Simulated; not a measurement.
# NaBe4: what a guessed cell relaxes into

Where does this trial cell of NaBe4 go when cell and atoms are let free?

Program: an electronic-structure code. Level of theory: DFT PBE, scalar-relativistic, plane waves, PAW. These are calculated values, not measurements.

## Step 1: Starting point

The structure is tetragonal, space group P4cc (No. 103). The conventional cell has a = 4.451 Å, b = 4.451 Å, c = 4.652 Å, α = 90.00°, β = 90.00°, γ = 90.00°. Na (site symmetry 4) has 8 Be at 1.91 to 2.05 Å as nearest neighbours. Be (site symmetry 1) has 2 Na at 1.91 to 2.05 Å and 1 Be at 2.00 Å as nearest neighbours.

Coordinates:

```
CELL_PARAMETERS angstrom
4.45084 0.00000 0.00000
0.00000 4.45084 0.00000
0.00000 0.00000 4.65240
ATOMIC_POSITIONS crystal
Na 0.00000 0.00000 0.22450
Na 0.00000 0.00000 0.72450
Be 0.14400 0.32800 0.00000
Be 0.67200 0.14400 0.00000
Be 0.85600 0.67200 0.00000
Be 0.32800 0.85600 0.00000
Be 0.85600 0.32800 0.50000
Be 0.32800 0.14400 0.50000
Be 0.14400 0.67200 0.50000
Be 0.67200 0.85600 0.50000
```

The cell is invented: species swapped into a database cell of TaTe4 (P4cc, No. 103), with Na on the Ta sites and Be on the Te sites. Lengths come from tabulated atomic sizes and are only a guess.

## Step 2: A first look at the guess

Input file input.yaml:

```yaml
crystal:
  lattice:
    - [4.45083642, 0.0, 0.0]
    - [0.0, 4.45083642, 0.0]
    - [0.0, 0.0, 4.65240183]
  atoms:
    - { symbol: Na, position: [0.0, 0.0, 0.2245] }
    - { symbol: Na, position: [0.0, 0.0, 0.7245] }
    - { symbol: Be, position: [0.14399999, 0.32800001, 0.0] }
    - { symbol: Be, position: [0.67199999, 0.14399999, 0.0] }
    - { symbol: Be, position: [0.85600001, 0.67199999, 0.0] }
    - { symbol: Be, position: [0.32800001, 0.85600001, 0.0] }
    - { symbol: Be, position: [0.85600001, 0.32800001, 0.5] }
    - { symbol: Be, position: [0.32800001, 0.14399999, 0.5] }
    - { symbol: Be, position: [0.14399999, 0.67199999, 0.5] }
    - { symbol: Be, position: [0.67199999, 0.85600001, 0.5] }
basis:
  ecutwfc: 420
kpoints:
  mp_grid: { grid: [4, 4, 4] }
hamiltonian:
  xc: pbe
scf:
  occupations: { method: gaussian, width: 0.1 }
  lower_state_search: "off"
output:
  forces: true
  stress: true
  eigenvalues: true
```

On the command line:

```bash
> dft run input.yaml --threads 1 --pin off --max-ram 2560MiB --backend cpu --events-out ev --progress --plain --runs-dir out
```

What it wrote (excerpt; [...] marks lines left out):

```text
[...]
SCF converged after 6 iterations
Free energy (F): -3692.884351 eV
[...]
E sigma→0 (E₀):  -3692.879646 eV
Entropy (-TS):   -0.009409 eV (-0.941 meV/atom)
Fermi energy:    8.066346 eV
[...]
--- Forces (eV/Å), atoms counted from 1 ---
  atom   1  Na     0.00000000     0.00000000     1.97238261
  atom   2  Na     0.00000000    -0.00000000     1.97238261
  atom   3  Be     2.85493140     5.10365974    -0.49309214
  atom   4  Be    -5.10365974     2.85493140    -0.49309214
  atom   5  Be    -2.85493140    -5.10365974    -0.49309214
  atom   6  Be     5.10365974    -2.85493140    -0.49309214
  atom   7  Be    -2.85493140     5.10365974    -0.49309214
  atom   8  Be     5.10365974     2.85493140    -0.49309214
[...]
--- Stress (GPa, compression-positive) ---
       45.017718      -0.000000       0.000000
       -0.000000      45.017718      -0.000000
        0.000000      -0.000000      63.151339
  P = ⅓ Tr σ = 51.0623 GPa (510.623 kbar)
--- Band table (eV; the first three rows and the last of 18) ---
  k-point 0: bands = ["-46.3470", "-46.1496", "-19.0763", "-18.4108", "-18.4108", "-18.1805", "-18.1805", "-17.7482", "-1.4921", "2.7056", "3.2695", "4.8088", "4.8088", "5.0731", "5.4742", "6.4530", "7.8648", "7.8648", "8.9999", "9.6524", "9.6524", "9.6622", "10.9340", "12.6845", [...]
[...]
```

Wall time 2.7 s (1 thread of Arm Neoverse V2, shared host); peak memory 0.29 GiB.

Read-out: pressure 51.1 GPa, largest force 5.87 eV/Å, gap on this mesh none (metal). A cheap, loose relaxation comes first.

(Continued in part 2 of 3.)
